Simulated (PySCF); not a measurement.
# C₆H₇N₂−: a tour of settings

Aim: see how C₆H₇N₂− (`C=CCc1cn[n-]c1`) answers to the choice of functional, basis, grid and SCF options.

Computed with PySCF 2.14.0, with density-fitted response routines of our own, on a single molecule, in the gas phase or a continuum. Atoms count from 0, in the outputs and in this text.

## Step 1: The molecule as given

15 atoms, charge -1, multiplicity 1; geometry from: GFN2-xTB.

Bonds of the start (Å): C0–C1 1.32, C1–C2 1.49, C2–C3 1.50, C3–C4 1.40, C4–N5 1.33, N5–N6 1.34, N6–C7 1.33, C7–C3 1.40, C0–H8 1.08, C0–H9 1.08, C1–H10 1.08, C2–H11 1.10, C2–H12 1.10, C4–H13 1.08, C7–H14 1.08.

## Step 2: J couplings: PBE0/6-311+G(2d,p)

Job settings and geometry (Å):

```
{"job": {"kind": "j", "xc": "PBE0", "basis": "6-311+G(2d,p)", "grid": 1}, "charge": -1, "multiplicity": 1}
C      1.509105    -1.516141     1.330377
C      0.522282    -1.382186     0.458350
C      0.550831    -0.509436    -0.749433
C     -0.432561     0.606867    -0.532619
C     -1.781609     0.663071    -0.888391
N     -2.319312     1.820704    -0.507139
N     -1.368194     2.543205     0.104542
C     -0.240430     1.834085     0.104689
H      1.408436    -2.099438     2.233570
H      2.460349    -1.026913     1.187020
H     -0.427050    -1.872320     0.642894
H      0.256876    -1.084354    -1.637065
H      1.559828    -0.111754    -0.906011
H     -2.369714    -0.082765    -1.409582
H      0.666750     2.225366     0.546886
```

Method: PBE0/6-311+G(2d,p) indirect spin-spin coupling, non-relativistic, gas phase.

Command:

```
> OMP_NUM_THREADS=1 python probes_run.py task.json out
```

One launch serves the whole session: the jobs run in the order shown.

The program printed:

```text
final grid: 58624 points
cycle   1  E = -341.9327918849  dE =  1.301e+00  |g| = 5.156e-01  |ddm| = 4.034e+00
cycle   2  E = -341.8931256134  dE =  3.967e-02  |g| = 6.889e-01  |ddm| = 3.056e+01
cycle   3  E = -342.0195168726  dE = -1.264e-01  |g| = 1.391e-01  |ddm| = 2.674e+01
cycle   4  E = -342.0223668831  dE = -2.850e-03  |g| = 7.736e-02  |ddm| = 6.287e-01
cycle   5  E = -342.0237153728  dE = -1.348e-03  |g| = 1.988e-02  |ddm| = 6.424e-01
cycle   6  E = -342.0238016992  dE = -8.633e-05  |g| = 6.622e-03  |ddm| = 8.334e-02
cycle   7  E = -342.0238123063  dE = -1.061e-05  |g| = 1.671e-03  |ddm| = 1.952e-02
cycle   8  E = -342.0238129639  dE = -6.577e-07  |g| = 4.137e-04  |ddm| = 4.305e-03
cycle   9  E = -342.0238130084  dE = -4.444e-08  |g| = 1.018e-04  |ddm| = 4.621e-03
cycle  10  E = -342.0238130108  dE = -2.417e-09  |g| = 3.283e-05  |ddm| = 1.011e-03
cycle  11  E = -342.0238130110  dE = -2.196e-10  |g| = 1.419e-05  |ddm| = 2.059e-04
converged SCF energy = -342.0238130110

Indirect spin-spin couplings (Hz)
  i      j    bonds     total        FC       PSO       DSO        SD
  0 C    1 C    1     71.514    80.138    -8.772     0.148         -
  0 C    2 C    2      0.293     0.673    -0.340    -0.040         -
  0 C    3 C    3      2.891     2.823     0.086    -0.017         -
  0 C    8 H    1    136.234   134.768     0.847     0.619         -
  0 C    9 H    1    136.912   135.514     0.741     0.657         -
  0 C   10 H    2      0.755     2.306    -1.040    -0.511         -
  0 C   11 H    3      6.566     6.706     0.273    -0.413         -
  0 C   12 H    3      6.714     6.986    -0.297     0.025         -
  1 C    2 C    1     37.935    39.173    -1.463     0.226         -
  1 C    3 C    2     -4.416    -4.044    -0.457     0.084         -
  1 C    4 C    3      0.707     0.710    -0.015     0.011         -
  1 C    6 N    4     -0.238    -0.173    -0.069     0.017    -0.014
  1 C    7 C    3      0.612     0.523     0.073     0.016         -
  1 C    8 H    2     -2.561    -0.772    -1.264    -0.525         -
  1 C    9 H    2     -3.071    -1.153    -1.428    -0.490         -
  1 C   10 H    1    139.470   138.701    -0.124     0.893         -
  1 C   11 H    2     -6.545    -6.412    -0.044    -0.089         -
  1 C   12 H    2     -4.146    -3.803    -0.232    -0.110         -
  1 C   13 H    4     -0.668    -0.661     0.002    -0.009         -
  1 C   14 H    4     -0.520    -0.540     0.023    -0.004         -
  2 C    3 C    1     42.948    43.295    -0.634     0.287         -
  2 C    4 C    2      4.680     4.870    -0.196     0.006         -
  2 C    5 N    3     -0.277    -0.300     0.019     0.033    -0.030
  2 C    6 N    3     -0.267    -0.271    -0.000     0.033    -0.030
  2 C    7 C    2      4.795     4.978    -0.189     0.006         -
  2 C    8 H    3      9.926    10.092     0.291    -0.457         -
  2 C    9 H    3      6.812     6.960    -0.169     0.021         -
  2 C   10 H    2      2.919     3.113    -0.019    -0.175         -
  2 C   11 H    1    113.784   111.850     0.976     0.958         -
  2 C   12 H    1    114.646   112.800     0.869     0.977         -
  2 C   13 H    3      0.526     0.552    -0.004    -0.022         -
  2 C   14 H    3      0.469     0.494    -0.005    -0.020         -
  3 C    4 C    1     61.301    66.263    -5.276     0.314         -
  3 C    5 N    2      0.315     0.087     0.339     0.005    -0.117
  3 C    6 N    2      0.403     0.186     0.302     0.005    -0.089
  3 C    7 C    1     62.162    67.106    -5.259     0.315         -
  3 C    8 H    4     -1.680    -1.674     0.178    -0.184         -
  3 C    9 H    4     -1.751    -1.686    -0.024    -0.041         -
  3 C   10 H    3      2.280     2.304    -0.205     0.181         -
  3 C   11 H    2     -7.809    -7.871    -0.015     0.077         -
  3 C   12 H    2     -5.450    -5.492    -0.027     0.068         -
  3 C   13 H    2     10.440    11.342    -0.608    -0.294         -
  3 C   14 H    2     10.109    11.004    -0.606    -0.289         -
  4 C    5 N    1      4.669    -0.195     5.472    -0.099    -0.509
  4 C    6 N    2      4.398     3.774     0.784     0.017    -0.177
  4 C    7 C    2     16.616    16.392     0.194     0.030         -
  4 C    8 H    5      0.188     0.203     0.143    -0.159         -
  4 C    9 H    5      0.154     0.165     0.183    -0.194         -
  4 C   11 H    3      3.128     3.265    -0.290     0.153         -
  4 C   12 H    3      4.117     4.169     0.285    -0.337         -
  4 C   13 H    1    149.453   147.750     0.581     1.122         -
  4 C   14 H    3      4.251     4.522     0.314    -0.585         -
  5 N    6 N    1    -18.808   -15.064    -3.823     0.039     0.040
  5 N    7 C    2      4.321     3.675     0.806     0.017    -0.176
  5 N   12 H    4      0.159     0.081    -0.082     0.142     0.018
  5 N   13 H    2     -9.806   -10.875     0.907     0.140     0.022
  5 N   14 H    3     -2.659    -3.084     0.148     0.277    -0.001
  6 N    7 C    1      4.661    -0.219     5.501    -0.099    -0.522
  6 N   13 H    3     -2.605    -3.038     0.156     0.278    -0.001
  6 N   14 H    2     -9.879   -10.953     0.914     0.139     0.021
  7 C   11 H    3      4.209     4.276     0.287    -0.354         -
  7 C   12 H    3      2.447     2.585    -0.269     0.132         -
  7 C   13 H    3      4.173     4.452     0.308    -0.586         -
  7 C   14 H    1    150.716   149.065     0.525     1.126         -
  8 H    9 H    2     -0.270    -0.139     3.274    -3.405         -
  8 H   10 H    3      9.341     9.716     0.236    -0.611         -
  8 H   11 H    4     -1.890    -1.643     1.397    -1.644         -
  8 H   12 H    4     -0.553    -0.242     1.317    -1.628         -
  9 H   10 H    3     13.921    14.811     2.349    -3.240         -
  9 H   11 H    4     -2.183    -1.987     1.044    -1.240         -
  9 H   12 H    4     -0.328    -0.515    -1.387     1.574         -
  9 H   14 H    6      0.166     0.078    -0.593     0.681         -
 10 H   11 H    3      4.480     4.493     0.318    -0.331         -
 10 H   12 H    3      9.036     9.522     2.288    -2.774         -
 11 H   12 H    2    -11.580   -11.494     1.911    -1.997         -
 11 H   13 H    4     -0.329    -0.438    -0.852     0.961         -
 11 H   14 H    4     -0.669    -0.458     1.278    -1.489         -
 12 H   13 H    4     -0.666    -0.467     1.212    -1.411         -
 12 H   14 H    4     -0.304    -0.397    -0.760     0.854         -
```

It took 66 s on 1 thread of Intel Xeon Platinum 8259CL at 2.50GHz, shared host; peak memory 0.98 GiB.

This basis has no tight s functions, so the Fermi-contact terms are rough.

A choice of the couplings up to four bonds, sorted by the number of bonds, with means over like pairs; isotopes 13C, 1H, 15N:

```
   pair  bonds  J (Hz)  Fermi contact (Hz)  dihedral (°)
 C7–H14      1   150.7               149.1             –
 C4–H13      1   149.5               147.8             –
 C1–H10      1   139.5               138.7             –
  C0–H9      1   136.9               135.5             –
  C0–H8      1   136.2               134.8             –
 C2–H11      1   114.2               112.3             –
  C0–C1      1    71.5                80.1             –
  C3–C7      1    62.2                67.1             –
  C3–C4      1    61.3                66.3             –
  C4–C7      2    16.6                16.4             –
H11–H12      2   -11.6               -11.5             –
 C3–H13      2    10.4                11.3             –
 C3–H14      2    10.1                11.0             –
 N6–H14      2    -9.9               -11.0             –
 N5–H13      2    -9.8               -10.9             –
 C3–H11      2    -6.6                -6.7             –
 C1–H11      2    -5.3                -5.1             –
  C2–C7      2     4.8                 5.0             –
 H9–H10      3    13.9                14.8          -179
  C2–H8      3     9.9                10.1           175
 H8–H10      3     9.3                 9.7             0
  C2–H9      3     6.8                 7.0            -4
H10–H11      3     6.8                 7.0             –
 C0–H11      3     6.6                 6.8             –
 C4–H14      3     4.3                 4.5          -180
 C7–H13      3     4.2                 4.5           180
 C4–H11      3     3.6                 3.7             –
  C3–H9      4    -1.8                -1.7             –
  C3–H8      4    -1.7                -1.7             –
 H9–H11      4    -1.3                -1.3             –
 H8–H11      4    -1.2                -0.9             –
```

Means hide unlike values in this fixed geometry: H10–H11 from 4.5 to 9.0 Hz. They hold only if the pairs exchange fast.

The spin-dipole term was solved for some atoms only; pairs without it lack that part.

Quadrupole couplings from the field gradients of the same density:

```
atom  isotope  eQq/h (MHz)     η
  N6      14N       -4.345  0.37
  N5      14N       -4.328  0.39
```

## Step 3: Nuclear shieldings: HF/pcSseg-1 in dichloromethane

Settings changed since step 2:

```diff
@@ -1,2 +1,2 @@
-{"job": {"kind": "j", "xc": "PBE0", "basis": "6-311+G(2d,p)", "grid": 1}, "charge": -1, "multiplicity": 1}
+{"job": {"kind": "nmr", "xc": "HF", "basis": "pcSseg-1", "solvent": "dichloromethane", "pop": true}, "charge": -1, "multiplicity": 1}
 C      1.509105    -1.516141     1.330377
```

Method: GIAO HF/pcSseg-1 NMR shielding, non-relativistic, IEF-PCM dichloromethane.

The program printed:

```text
final grid: 126840 points
cycle   1  E = -340.0633539649  dE =  2.086e+00  |g| = 4.933e-01  |ddm| = 3.675e+00
cycle   2  E = -340.1416805423  dE = -7.833e-02  |g| = 1.858e-01  |ddm| = 8.433e-01
cycle   3  E = -340.1497607994  dE = -8.080e-03  |g| = 9.875e-02  |ddm| = 3.022e-01
cycle   4  E = -340.1524004321  dE = -2.640e-03  |g| = 1.541e-02  |ddm| = 1.351e-01
cycle   5  E = -340.1524932674  dE = -9.284e-05  |g| = 4.860e-03  |ddm| = 3.136e-02
cycle   6  E = -340.1525063892  dE = -1.312e-05  |g| = 2.213e-03  |ddm| = 9.445e-03
cycle   7  E = -340.1525097851  dE = -3.396e-06  |g| = 7.104e-04  |ddm| = 5.372e-03
cycle   8  E = -340.1525102193  dE = -4.343e-07  |g| = 2.617e-04  |ddm| = 1.970e-03
cycle   9  E = -340.1525102898  dE = -7.044e-08  |g| = 9.171e-05  |ddm| = 8.901e-04
cycle  10  E = -340.1525102999  dE = -1.014e-08  |g| = 3.348e-05  |ddm| = 3.366e-04
cycle  11  E = -340.1525103011  dE = -1.171e-09  |g| = 1.305e-05  |ddm| = 1.156e-04
cycle  12  E = -340.1525103012  dE = -1.119e-10  |g| = 5.110e-06  |ddm| = 2.739e-05
converged SCF energy = -340.1525103012

GIAO shielding tensors (ppm)
atom      isotropic    diamagn.    paramagn.     s11        s22        s33       span
  0 C       82.702     254.317    -171.615    -33.132    114.929    166.308    199.439
  1 C       35.653     256.713    -221.061   -108.763     55.270    160.451    269.214
  2 C      163.104     239.094     -75.991    152.979    159.591    176.741     23.763
  3 C       76.880     255.014    -178.134      6.823     59.510    164.308    157.485
  4 C       49.142     249.665    -200.523    -57.717     69.681    135.463    193.180
  5 N      -99.222     334.546    -433.768   -321.459   -173.943    197.736    519.195
  6 N     -102.820     334.364    -437.184   -329.377   -177.271    198.188    527.565
  7 C       48.390     248.976    -200.587    -59.127     66.579    137.718    196.845
  8 H       27.337      29.806      -2.469     24.374     25.544     32.092      7.718
  9 H       27.000      31.587      -4.587     23.575     25.877     31.548      7.972
 10 H       25.777      31.901      -6.125     22.051     25.389     29.889      7.837
 11 H       28.929      30.032      -1.103     24.349     27.910     34.529     10.180
 12 H       28.893      30.847      -1.954     25.214     27.897     33.568      8.354
 13 H       24.406      31.885      -7.479     22.356     23.876     26.985      4.628
 14 H       24.398      32.200      -7.801     22.076     23.752     27.367      5.292
```

Run time: 15 s. Hardware: 1 thread of Intel Xeon Platinum 8259CL at 2.50GHz, shared host; peak memory 0.8 GiB.

The references, computed at this level on geometries of the same kind, shield at (ppm): ¹H TMS 32.13, ¹³C TMS 194.1. Their shielding less the atom's gives the shift. The references are single molecules in the same continuum. Atoms listed in one row are averaged.

```
   atoms                                         environment  σ (ppm)  δ (ppm)
      C1                                           alkene CH     35.7    158.5
      C7                 aromatic CH next to a ring nitrogen     48.4    145.7
      C4                 aromatic CH next to a ring nitrogen     49.1    145.0
      C3                         substituted aromatic carbon     76.9    117.2
      C0                                terminal =CH2 carbon     82.7    111.4
      C2                         sp3 CH2 on an aromatic ring    163.1     31.0
     H14  hydrogen on an aromatic CH next to a ring nitrogen    24.40     7.74
     H13  hydrogen on an aromatic CH next to a ring nitrogen    24.41     7.73
     H10                            hydrogen on an alkene CH    25.78     6.36
      H9                  hydrogen on a terminal =CH2 carbon    27.00     5.13
      H8                  hydrogen on a terminal =CH2 carbon    27.34     4.80
H11, H12          hydrogen on an sp3 CH2 on an aromatic ring    28.91     3.22
      N6                  pyridine-type nitrogen of an azole   -102.8        –
      N5                  pyridine-type nitrogen of an azole    -99.2        –
```

Charges from the same density, by scheme (e):

```
atoms  Mulliken    IAO  Hirshfeld  ESP fit
   C0     -0.23  -0.35      -0.15    -0.82
   C1     -0.20  -0.09      -0.06     0.28
   C2     -0.04  -0.21      -0.07    -0.54
   C3     -0.48  -0.17      -0.13     0.00
   C4      0.05  -0.13      -0.11     0.05
   N5     -0.44  -0.39      -0.34    -0.55
   N6     -0.44  -0.39      -0.34    -0.56
   C7      0.06  -0.12      -0.11     0.07
```

Mayer bond orders: C0–C1 1.96, C1–C2 0.99, C2–C3 0.96, C3–C4 1.42, C4–N5 1.49, N5–N6 1.26, N6–C7 1.50, C7–C3 1.42.

Ring of atoms C3, C4, N5, N6, C7: NICS(0) -13.2, NICS(1) -13.6, NICS(1)zz -35.8 ppm (means of both faces).

## Step 4: Shielding tensors: HCTH407/6-31G in acetone

Settings changed since step 3:

```diff
@@ -1,2 +1,2 @@
-{"job": {"kind": "nmr", "xc": "HF", "basis": "pcSseg-1", "solvent": "dichloromethane", "pop": true}, "charge": -1, "multiplicity": 1}
+{"job": {"kind": "nmr", "xc": "HCTH407", "basis": "6-31G", "solvent": "acetone", "pop": false}, "charge": -1, "multiplicity": 1}
 C      1.509105    -1.516141     1.330377
```

Method: GIAO HCTH407/6-31G NMR shielding, non-relativistic, IEF-PCM acetone.

The program printed:

```text
coarse grid: 12984 points
cycle   1  E = -342.2559117409  dE =  1.037e+00  |g| = 5.823e-01  |ddm| = 4.156e+00
cycle   2  E = -342.2339385929  dE =  2.197e-02  |g| = 6.636e-01  |ddm| = 2.017e+00
cycle   3  E = -342.3603551236  dE = -1.264e-01  |g| = 7.757e-02  |ddm| = 1.067e+00
cycle   4  E = -342.3614058522  dE = -1.051e-03  |g| = 4.573e-02  |ddm| = 1.171e-01
cycle   5  E = -342.3618990059  dE = -4.932e-04  |g| = 1.164e-02  |ddm| = 5.404e-02
cycle   6  E = -342.3619329596  dE = -3.395e-05  |g| = 2.907e-03  |ddm| = 1.690e-02
cycle   7  E = -342.3619348531  dE = -1.894e-06  |g| = 1.207e-03  |ddm| = 4.623e-03
final grid: 126840 points
cycle   8  E = -342.2712115808  dE = -4.808e-05  |g| = 5.506e-03  |ddm| = 3.876e-02
cycle   9  E = -342.2711960437  dE =  1.554e-05  |g| = 9.425e-03  |ddm| = 1.544e-02
cycle  10  E = -342.2712182494  dE = -2.221e-05  |g| = 2.356e-03  |ddm| = 1.103e-02
cycle  11  E = -342.2712198043  dE = -1.555e-06  |g| = 1.791e-04  |ddm| = 2.954e-03
cycle  12  E = -342.2712198120  dE = -7.773e-09  |g| = 7.686e-05  |ddm| = 3.164e-04
cycle  13  E = -342.2712198135  dE = -1.460e-09  |g| = 2.301e-05  |ddm| = 9.923e-05
cycle  14  E = -342.2712198136  dE = -1.432e-10  |g| = 4.865e-06  |ddm| = 3.304e-05
converged SCF energy = -342.2712198136

GIAO shielding tensors (ppm)
atom      isotropic    diamagn.    paramagn.     s11        s22        s33       span
  0 C       97.649     256.823    -159.173     15.139    109.356    168.452    153.313
  1 C       62.835     252.879    -190.044    -43.474     69.378    162.603    206.077
  2 C      161.421     247.074     -85.653    147.537    160.533    176.194     28.657
  3 C       88.449     247.904    -159.456     34.451     75.782    155.113    120.662
  4 C       73.488     255.413    -181.924     -4.733     93.158    132.040    136.773
  5 N      -34.993     339.236    -374.230   -216.274    -70.794    182.088    398.361
  6 N      -37.207     337.944    -375.152   -220.905    -72.922    182.204    403.109
  7 C       73.017     254.637    -181.620     -6.346     91.131    134.266    140.612
  8 H       28.070      30.127      -2.057     25.584     26.944     31.683      6.099
  9 H       27.791      32.317      -4.525     24.926     27.155     31.293      6.368
 10 H       26.515      30.908      -4.393     23.583     26.191     29.770      6.187
 11 H       29.310      30.279      -0.970     25.325     28.642     33.963      8.638
 12 H       29.491      31.795      -2.304     26.290     28.661     33.521      7.232
 13 H       26.059      31.734      -5.675     25.049     25.340     27.789      2.740
 14 H       26.016      32.335      -6.319     24.723     25.166     28.160      3.437
```

Run time: 12 s. Hardware: 1 thread of Intel Xeon Platinum 8259CL at 2.50GHz, shared host; peak memory 0.54 GiB.

Key values: σ C1 62.8, C7 73.0, C4 73.5, C3 88.4, H14 26.02, H13 26.06 ppm.

[end of part 1 of 2]
